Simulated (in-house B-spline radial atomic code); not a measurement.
# Sg⁵⁷⁺: excited configurations in jj coupling

Wanted: excitation energies of Sg⁵⁷⁺ as differences of total energies (ΔSCF).

Method: Dirac-Hartree-Fock, average of configuration, Fermi nucleus, basis-set limit. Code: in-house B-spline radial atomic code version 1.

## (1) The system

* element: seaborgium (Z = 106)
* charge: +57
* electrons: 49
* configuration: 1s2 2s2 2p6 3s2 3p6 3d10 4s2 4p6 4d10 4f-3
* Hamiltonian: Dirac-Coulomb
* nucleus: Fermi, rms radius 5.967 fm

In configurations, a minus sign after the shell means j = l − 1/2 and a plus sign j = l + 1/2; the count of electrons follows.

The configuration is taken from the isoelectronic series, and need not be the lowest at this charge.

Input settings:

```ini
Z = 106
electrons = 49.0
configuration = 1s2 2s2 2p6 3s2 3p6 3d10 4s2 4p6 4d10 4f-3
hamiltonian = dirac
method = hf
spin_polarised = False
nucleus = fermi
rms_radius = 5.966643181944908
mass_number = 269
atomic_mass = 269.128495
speed_of_light = 137.035999084
```

From the earlier run of the reference: total energy -38356.563819 hartree. Levels, eight at most:

```
orbital  occupation  energy (eV)  <r> (bohr)
  3d3/2           4     -8596.88      0.1111
  3d5/2           6     -8231.95      0.1169
  4s1/2           2     -5117.95      0.2420
  4p1/2           2     -4902.80      0.2371
  4p3/2           4     -4279.53      0.2699
  4d3/2           4     -3952.39      0.2583
  4d5/2           6     -3828.12      0.2675
  4f5/2           3     -3455.98      0.2405
```

## (2) Configuration 1s2 2s2 2p6 3s2 3p6 3d10 4s2 4p6 4d-3 4d+6 4f-2 4f+1 6d+1

Changes to the settings of step 1:

```diff
@@ -2,3 +2,3 @@
 electrons = 49.0
-configuration = 1s2 2s2 2p6 3s2 3p6 3d10 4s2 4p6 4d10 4f-3
+configuration = 1s2 2s2 2p6 3s2 3p6 3d10 4s2 4p6 4d-3 4d+6 4f-2 4f+1 6d+1
 hamiltonian = dirac
```

Results of the run (chosen fields of its result record, rounded):

```text
{
  "status": "converged",
  "scf [iteration, energy, orbital gradient]": [
    [1, -38106.3717565, 12.5],
    [2, -38260.4602952, 1.63],
    [3, -38264.4677065, 0.667],
    [4, -38265.1528658, 0.271],
    [5, -38265.2885392, 0.0523],
    [6, -38265.2929792, 0.000478],
    [7, -38265.2929797, 1.28e-05],
    [8, -38265.2929797, 1.81e-07]
  ],
  "energy [hartree]": {"total": -38265.2929797, "kinetic": 52330.0425567, "nuclear": -97924.6560955, "coulomb": 7803.20020912, "exact_exchange": -473.879650008},
  "breit [hartree]": {"gaunt": 69.51328, "retardation": -7.05451, "frequency_dependence": -1.987785},
  "qed [hartree]": {"self_energy": 64.95984, "uehling": -20.7491, "wichmann_kroll": 1.265406},
  "recoil [hartree]": 0.04194418,
  "total_with_corrections [hartree]": -38159.3039062,
  "orbitals [hartree, bohr; first row names the columns]": [
    ["name", "occ", "eps", "<r>"],
    ["1s1/2", 2.0, -6215.4593, 0.010877],
    ["2s1/2", 2.0, -1326.9082, 0.044677],
    ["2p1/2", 2.0, -1289.5275, 0.035277],
    ["2p3/2", 4.0, -996.29961, 0.047566],
    ["3s1/2", 2.0, -432.68357, 0.11677],
    ["3p1/2", 2.0, -415.5971, 0.10862],
    ["3p3/2", 4.0, -343.81945, 0.1297],
    ["3d3/2", 4.0, -318.08699, 0.11111],
    ["3d5/2", 6.0, -304.99594, 0.1168],
    ["4s1/2", 2.0, -189.76473, 0.24142],
    ["4p1/2", 2.0, -181.57473, 0.23652],
    ["4p3/2", 4.0, -158.89913, 0.269],
    ["4d3/2", 3.0, -146.73847, 0.25726],
    ["4d5/2", 6.0, -142.44488, 0.26619],
    ["4f5/2", 2.0, -128.57457, 0.23922],
    ["4f7/2", 1.0, -127.37099, 0.24324],
    ["6d5/2", 1.0, -55.14086, 0.74207]
  ],
  "sum_r [bohr^k]": {"-1": 924.3248, "1": 8.351291, "2": 2.428577},
  "energy_minus_base [hartree]": 91.2708393,
  "energy_minus_base_with_corrections [hartree]": 91.0878312
}
```

Wall time 1.2 s (1 thread, shared host).

energy_minus_base is the energy less that of the reference run.

## (3) 1s2 2s2 2p6 3s2 3p6 3d10 4s2 4p6 4d-3 4d+6 4f+3 7f+1

Changes to the settings of step 2:

```diff
@@ -2,3 +2,3 @@
 electrons = 49.0
-configuration = 1s2 2s2 2p6 3s2 3p6 3d10 4s2 4p6 4d-3 4d+6 4f-2 4f+1 6d+1
+configuration = 1s2 2s2 2p6 3s2 3p6 3d10 4s2 4p6 4d-3 4d+6 4f+3 7f+1
 hamiltonian = dirac
```

From the record:

```text
{
  "status": "converged",
  "scf [iteration, energy, orbital gradient]": [
    [1, -38085.8498003, 12.6],
    [2, -38240.9855708, 1.58],
    [3, -38244.5146564, 0.656],
    [4, -38245.1313103, 0.27],
    [5, -38245.2578653, 0.0493],
    [6, -38245.2614654, 0.000482],
    [7, -38245.2614658, 1.21e-05],
    [8, -38245.2614658, 1.36e-07]
  ],
  "energy [hartree]": {"total": -38245.2614658, "kinetic": 52304.8380017, "nuclear": -97853.5135588, "coulomb": 7778.37022237, "exact_exchange": -474.95613108},
  "breit [hartree]": {"gaunt": 69.429, "retardation": -7.049765, "frequency_dependence": -1.98887},
  "qed [hartree]": {"self_energy": 64.96817, "uehling": -20.74974, "wichmann_kroll": 1.265445},
  "recoil [hartree]": 0.04193485,
  "total_with_corrections [hartree]": -38139.3452934,
  "orbitals [hartree, bohr; first row names the columns]": [
    ["name", "occ", "eps", "<r>"],
    ["1s1/2", 2.0, -6216.138, 0.010877],
    ["2s1/2", 2.0, -1327.5687, 0.044676],
    ["2p1/2", 2.0, -1290.1974, 0.035276],
    ["2p3/2", 4.0, -996.95646, 0.047566],
    ["3s1/2", 2.0, -433.24717, 0.11675],
    ["3p1/2", 2.0, -416.03638, 0.10857],
    ["3p3/2", 4.0, -344.45724, 0.1297],
    ["3d3/2", 4.0, -318.38763, 0.11098],
    ["3d5/2", 6.0, -305.75428, 0.11685],
    ["4s1/2", 2.0, -190.21164, 0.24134],
    ["4p1/2", 2.0, -181.83296, 0.23649],
    ["4p3/2", 4.0, -159.40534, 0.26884],
    ["4d3/2", 3.0, -146.85092, 0.25737],
    ["4d5/2", 6.0, -143.07871, 0.2659],
    ["4f7/2", 3.0, -127.91471, 0.24297],
    ["7f7/2", 1.0, -37.261488, 1.0647]
  ],
  "sum_r [bohr^k]": {"-1": 923.6537, "1": 8.678488, "2": 3.092341},
  "energy_minus_base [hartree]": 111.302353,
  "energy_minus_base_with_corrections [hartree]": 111.046444
}
```

Wall time 1 s (1 thread, shared host).

## (4) 1s2 2s2 2p6 3s2 3p6 3d10 4s2 4p6 4d10 4f-2 5s1

Changes to the settings of step 3:

```diff
@@ -2,3 +2,3 @@
 electrons = 49.0
-configuration = 1s2 2s2 2p6 3s2 3p6 3d10 4s2 4p6 4d-3 4d+6 4f+3 7f+1
+configuration = 1s2 2s2 2p6 3s2 3p6 3d10 4s2 4p6 4d10 4f-2 5s1
 hamiltonian = dirac
```

From the record:

```text
{
  "status": "converged",
  "scf [iteration, energy, orbital gradient]": [
    [1, -38180.2034587, 12.1],
    [2, -38328.4371868, 1.39],
    [3, -38331.8798191, 0.581],
    [4, -38332.4781413, 0.243],
    [5, -38332.6001171, 0.0405],
    [6, -38332.6036666, 0.000426],
    [7, -38332.6036668, 1.27e-05],
    [8, -38332.6036668, 1.41e-07]
  ],
  "energy [hartree]": {"total": -38332.6036668, "kinetic": 52443.8373719, "nuclear": -98150.0264656, "coulomb": 7852.65541233, "exact_exchange": -479.069985447},
  "breit [hartree]": {"gaunt": 69.78273, "retardation": -7.080439, "frequency_dependence": -1.983849},
  "qed [hartree]": {"self_energy": 65.08257, "uehling": -20.79173, "wichmann_kroll": 1.267776},
  "recoil [hartree]": 0.04204764,
  "total_with_corrections [hartree]": -38226.2845616,
  "orbitals [hartree, bohr; first row names the columns]": [
    ["name", "occ", "eps", "<r>"],
    ["1s1/2", 2.0, -6213.723, 0.010877],
    ["2s1/2", 2.0, -1325.5568, 0.044684],
    ["2p1/2", 2.0, -1288.106, 0.035286],
    ["2p3/2", 4.0, -994.91959, 0.047579],
    ["3s1/2", 2.0, -431.85595, 0.11679],
    ["3p1/2", 2.0, -414.74021, 0.10867],
    ["3p3/2", 4.0, -342.94975, 0.12974],
    ["3d3/2", 4.0, -317.30989, 0.11104],
    ["3d5/2", 6.0, -304.02538, 0.11683],
    ["4s1/2", 2.0, -189.15975, 0.24143],
    ["4p1/2", 2.0, -181.14776, 0.23659],
    ["4p3/2", 4.0, -158.17974, 0.26924],
    ["4d3/2", 4.0, -146.04884, 0.25755],
    ["4d5/2", 6.0, -141.60309, 0.26653],
    ["4f5/2", 2.0, -128.03803, 0.23939],
    ["5s1/2", 1.0, -102.96108, 0.42643]
  ],
  "sum_r [bohr^k]": {"-1": 926.4521, "1": 8.054634, "2": 2.02449},
  "energy_minus_base [hartree]": 23.9601522,
  "energy_minus_base_with_corrections [hartree]": 24.1071758
}
```

Wall time 0.92 s (1 thread, shared host).

## (5) Run with 1s2 2s2 2p6 3s2 3p6 3d10 4s2 4p6 4d10 4f-2 7s1

Changes to the settings of step 4:

```diff
@@ -2,3 +2,3 @@
 electrons = 49.0
-configuration = 1s2 2s2 2p6 3s2 3p6 3d10 4s2 4p6 4d10 4f-2 5s1
+configuration = 1s2 2s2 2p6 3s2 3p6 3d10 4s2 4p6 4d10 4f-2 7s1
 hamiltonian = dirac
```

From the record:

```text
{
  "status": "converged",
  "scf [iteration, energy, orbital gradient]": [
    [1, -38121.5437738, 12.2],
    [2, -38271.4792598, 1.39],
    [3, -38274.7658539, 0.573],
    [4, -38275.3430054, 0.238],
    [5, -38275.462465, 0.0392],
    [6, -38275.4657421, 0.000414],
    [7, -38275.4657423, 1.18e-05],
    [8, -38275.4657423, 1.02e-07]
  ],
  "energy [hartree]": {"total": -38275.4657423, "kinetic": 52361.8010429, "nuclear": -97949.1863822, "coulomb": 7789.97346306, "exact_exchange": -478.053866152},
  "breit [hartree]": {"gaunt": 69.68757, "retardation": -7.067643, "frequency_dependence": -1.985837},
  "qed [hartree]": {"self_energy": 64.99351, "uehling": -20.76114, "wichmann_kroll": 1.266075},
  "recoil [hartree]": 0.04200819,
  "total_with_corrections [hartree]": -38169.2911969,
  "orbitals [hartree, bohr; first row names the columns]": [
    ["name", "occ", "eps", "<r>"],
    ["1s1/2", 2.0, -6215.3393, 0.010877],
    ["2s1/2", 2.0, -1327.0117, 0.044683],
    ["2p1/2", 2.0, -1289.6133, 0.035284],
    ["2p3/2", 4.0, -996.38762, 0.047576],
    ["3s1/2", 2.0, -433.16781, 0.11678],
    ["3p1/2", 2.0, -416.09243, 0.10865],
    ["3p3/2", 4.0, -344.26846, 0.12971],
    ["3d3/2", 4.0, -318.66104, 0.11101],
    ["3d5/2", 6.0, -305.36654, 0.1168],
    ["4s1/2", 2.0, -190.26475, 0.24129],
    ["4p1/2", 2.0, -182.30675, 0.2364],
    ["4p3/2", 4.0, -159.28706, 0.26885],
    ["4d3/2", 4.0, -147.18681, 0.25718],
    ["4d5/2", 6.0, -142.72729, 0.2661],
    ["4f5/2", 2.0, -129.20814, 0.23899],
    ["7s1/2", 1.0, -45.81074, 0.95221]
  ],
  "sum_r [bohr^k]": {"-1": 924.5566, "1": 8.572818, "2": 2.827054},
  "energy_minus_base [hartree]": 81.0980767,
  "energy_minus_base_with_corrections [hartree]": 81.1005405
}
```

It took 0.95 s on 1 thread, shared host.

## (6) 1s2 2s2 2p6 3s2 3p6 3d10 4s2 4p6 4d-3 4d+6 4f-2 4f+1 7s1

Changes to the settings of step 5:

```diff
@@ -2,3 +2,3 @@
 electrons = 49.0
-configuration = 1s2 2s2 2p6 3s2 3p6 3d10 4s2 4p6 4d10 4f-2 7s1
+configuration = 1s2 2s2 2p6 3s2 3p6 3d10 4s2 4p6 4d-3 4d+6 4f-2 4f+1 7s1
 hamiltonian = dirac
```

From the record:

```text
{
  "status": "converged",
  "scf [iteration, energy, orbital gradient]": [
    [1, -38096.4430923, 12.6],
    [2, -38251.3915852, 1.63],
    [3, -38255.1681967, 0.671],
    [4, -38255.8210027, 0.275],
    [5, -38255.9526603, 0.0512],
    [6, -38255.956674, 0.000459],
    [7, -38255.9566744, 1.35e-05],
    [8, -38255.9566744, 1.39e-07]
  ],
  "energy [hartree]": {"total": -38255.9566744, "kinetic": 52331.0198407, "nuclear": -97899.4725575, "coulomb": 7786.27308309, "exact_exchange": -473.777040735},
  "breit [hartree]": {"gaunt": 69.51805, "retardation": -7.052473, "frequency_dependence": -1.986772},
  "qed [hartree]": {"self_energy": 64.99689, "uehling": -20.76235, "wichmann_kroll": 1.266146},
  "recoil [hartree]": 0.04196978,
  "total_with_corrections [hartree]": -38149.9352129,
  "orbitals [hartree, bohr; first row names the columns]": [
    ["name", "occ", "eps", "<r>"],
    ["1s1/2", 2.0, -6215.8191, 0.010877],
    ["2s1/2", 2.0, -1327.3178, 0.044677],
    ["2p1/2", 2.0, -1289.9289, 0.035277],
    ["2p3/2", 4.0, -996.69541, 0.047566],
    ["3s1/2", 2.0, -433.06263, 0.11676],
    ["3p1/2", 2.0, -415.9727, 0.10861],
    ["3p3/2", 4.0, -344.18136, 0.12969],
    ["3d3/2", 4.0, -318.46472, 0.1111],
    ["3d5/2", 6.0, -305.35998, 0.11679],
    ["4s1/2", 2.0, -190.09359, 0.24135],
    ["4p1/2", 2.0, -181.8984, 0.23647],
    ["4p3/2", 4.0, -159.2082, 0.26893],
    ["4d3/2", 3.0, -147.05441, 0.25718],
    ["4d5/2", 6.0, -142.74573, 0.26614],
    ["4f5/2", 2.0, -128.89466, 0.23913],
    ["4f7/2", 1.0, -127.68546, 0.24315],
    ["7s1/2", 1.0, -45.803318, 0.95234]
  ],
  "sum_r [bohr^k]": {"-1": 924.0876, "1": 8.560032, "2": 2.819049},
  "energy_minus_base [hartree]": 100.607145,
  "energy_minus_base_with_corrections [hartree]": 100.456524
}
```

It took 1.2 s on 1 thread, shared host.

## (7) Run with 1s2 2s2 2p6 3s2 3p6 3d10 4s2 4p6 4d10 4f+3

Changes to the settings of step 6:

```diff
@@ -2,3 +2,3 @@
 electrons = 49.0
-configuration = 1s2 2s2 2p6 3s2 3p6 3d10 4s2 4p6 4d-3 4d+6 4f-2 4f+1 7s1
+configuration = 1s2 2s2 2p6 3s2 3p6 3d10 4s2 4p6 4d10 4f+3
 hamiltonian = dirac
```

From the record:

```text
{
  "status": "converged",
  "scf [iteration, energy, orbital gradient]": [
    [1, -38197.4407051, 12.1],
    [2, -38348.2273216, 1.44],
    [3, -38351.9599618, 0.587],
    [4, -38352.6024455, 0.241],
    [5, -38352.7315977, 0.0418],
    [6, -38352.735561, 0.00044],
    [7, -38352.7355613, 1.44e-05],
    [8, -38352.7355613, 1.63e-07]
  ],
  "energy [hartree]": {"total": -38352.7355614, "kinetic": 52419.3220774, "nuclear": -98197.0772752, "coulomb": 7906.59880569, "exact_exchange": -481.579169282},
  "breit [hartree]": {"gaunt": 69.62109, "retardation": -7.073507, "frequency_dependence": -1.986709},
  "qed [hartree]": {"self_energy": 64.95554, "uehling": -20.74615, "wichmann_kroll": 1.265229},
  "recoil [hartree]": 0.04195975,
  "total_with_corrections [hartree]": -38246.6581073,
  "orbitals [hartree, bohr; first row names the columns]": [
    ["name", "occ", "eps", "<r>"],
    ["1s1/2", 2.0, -6212.8557, 0.010877],
    ["2s1/2", 2.0, -1324.3896, 0.044681],
    ["2p1/2", 2.0, -1287.0254, 0.035281],
    ["2p3/2", 4.0, -993.77078, 0.047574],
    ["3s1/2", 2.0, -430.50124, 0.11682],
    ["3p1/2", 2.0, -413.27398, 0.10863],
    ["3p3/2", 4.0, -341.76609, 0.12981],
    ["3d3/2", 4.0, -315.7025, 0.11095],
    ["3d5/2", 6.0, -302.9779, 0.11697],
    ["4s1/2", 2.0, -188.151, 0.24196],
    ["4p1/2", 2.0, -179.95601, 0.23716],
    ["4p3/2", 4.0, -157.43953, 0.26977],
    ["4d3/2", 4.0, -144.81767, 0.2586],
    ["4d5/2", 6.0, -141.04986, 0.26711],
    ["4f7/2", 3.0, -125.75238, 0.24435]
  ],
  "sum_r [bohr^k]": {"-1": 926.8948, "1": 7.895169, "2": 1.901024},
  "energy_minus_base [hartree]": 3.82825766,
  "energy_minus_base_with_corrections [hartree]": 3.73363005
}
```

Wall time 0.81 s (1 thread, shared host).

## (8) Configuration 1s2 2s2 2p6 3s2 3p6 3d10 4s2 4p6 4d10 4f-2 4f+1

Changes to the settings of step 7:

```diff
@@ -2,3 +2,3 @@
 electrons = 49.0
-configuration = 1s2 2s2 2p6 3s2 3p6 3d10 4s2 4p6 4d10 4f+3
+configuration = 1s2 2s2 2p6 3s2 3p6 3d10 4s2 4p6 4d10 4f-2 4f+1
 hamiltonian = dirac
```

From the record:

```text
{
  "status": "converged",
  "scf [iteration, energy, orbital gradient]": [
    [1, -38199.4180576, 12.1],
    [2, -38350.5626547, 1.43],
    [3, -38354.3845048, 0.585],
    [4, -38355.0400204, 0.24],
    [5, -38355.1710245, 0.0422],
    [6, -38355.1751372, 0.000437],
    [7, -38355.1751376, 1.43e-05],
    [8, -38355.1751376, 1.54e-07]
  ],
  "energy [hartree]": {"total": -38355.1751376, "kinetic": 52426.4649878, "nuclear": -98210.9709563, "coulomb": 7910.0058052, "exact_exchange": -480.674974246},
  "breit [hartree]": {"gaunt": 69.68208, "retardation": -7.073582, "frequency_dependence": -1.985252},
  "qed [hartree]": {"self_energy": 64.94658, "uehling": -20.74587, "wichmann_kroll": 1.265212},
  "recoil [hartree]": 0.04195314,
  "total_with_corrections [hartree]": -38249.0440045,
  "orbitals [hartree, bohr; first row names the columns]": [
    ["name", "occ", "eps", "<r>"],
    ["1s1/2", 2.0, -6212.7211, 0.010877],
    ["2s1/2", 2.0, -1324.2494, 0.044682],
    ["2p1/2", 2.0, -1286.8903, 0.035282],
    ["2p3/2", 4.0, -993.62511, 0.047573],
    ["3s1/2", 2.0, -430.38843, 0.11683],
    ["3p1/2", 2.0, -413.28883, 0.10868],
    ["3p3/2", 4.0, -341.57377, 0.1298],
    ["3d3/2", 4.0, -315.85547, 0.11107],
    ["3d5/2", 6.0, -302.67308, 0.11691],
    ["4s1/2", 2.0, -188.10534, 0.24199],
    ["4p1/2", 2.0, -180.10264, 0.23715],
    ["4p3/2", 4.0, -157.32724, 0.26988],
    ["4d3/2", 4.0, -145.1052, 0.25842],
    ["4d5/2", 6.0, -140.80464, 0.26735],
    ["4f5/2", 2.0, -126.9638, 0.24054],
    ["4f7/2", 1.0, -125.61109, 0.24451]
  ],
  "sum_r [bohr^k]": {"-1": 927.0258, "1": 7.889088, "2": 1.897971},
  "energy_minus_base [hartree]": 1.38868146,
  "energy_minus_base_with_corrections [hartree]": 1.3477329
}
```

Run time: 0.97 s. Hardware: 1 thread, shared host.

## (9) All configurations in order

| net move | configuration | energy above the reference (eV) | with Breit, QED, recoil (eV) | largest <r> (bohr) |
| --- | --- | --- | --- | --- |
| 4f5/2 → 4f7/2 | 1s2 2s2 2p6 3s2 3p6 3d10 4s2 4p6 4d10 4f-2 4f+1 | 37.788 | 36.674 | 0.270 |
| 3×4f5/2 → 3×4f7/2 | 1s2 2s2 2p6 3s2 3p6 3d10 4s2 4p6 4d10 4f+3 | 104.17 | 101.60 | 0.270 |
| 4f5/2 → 5s | 1s2 2s2 2p6 3s2 3p6 3d10 4s2 4p6 4d10 4f-2 5s1 | 651.99 | 655.99 | 0.426 |
| 4f5/2 → 7s | 1s2 2s2 2p6 3s2 3p6 3d10 4s2 4p6 4d10 4f-2 7s1 | 2206.79 | 2206.86 | 0.952 |
| 4d3/2, 4f5/2 → 4f7/2, 6d5/2 | 1s2 2s2 2p6 3s2 3p6 3d10 4s2 4p6 4d-3 4d+6 4f-2 4f+1 6d+1 | 2483.61 | 2478.63 | 0.742 |
| 4d3/2, 4f5/2 → 4f7/2, 7s | 1s2 2s2 2p6 3s2 3p6 3d10 4s2 4p6 4d-3 4d+6 4f-2 4f+1 7s1 | 2737.66 | 2733.56 | 0.952 |
| 4d3/2, 3×4f5/2 → 3×4f7/2, 7f7/2 | 1s2 2s2 2p6 3s2 3p6 3d10 4s2 4p6 4d-3 4d+6 4f+3 7f+1 | 3028.69 | 3021.73 | 1.06 |

**Reading.** The lowest of them is 4f5/2 → 4f7/2 at 37.788 eV and the highest 4d3/2, 3×4f5/2 → 3×4f7/2, 7f7/2 at 3028.69 eV. Two partly filled shells share a symmetry and can mix in the average, which may lower the energy, for: 4d3/2, 3×4f5/2 → 3×4f7/2, 7f7/2. These are averages over configurations, without correlation, not spectroscopic levels.
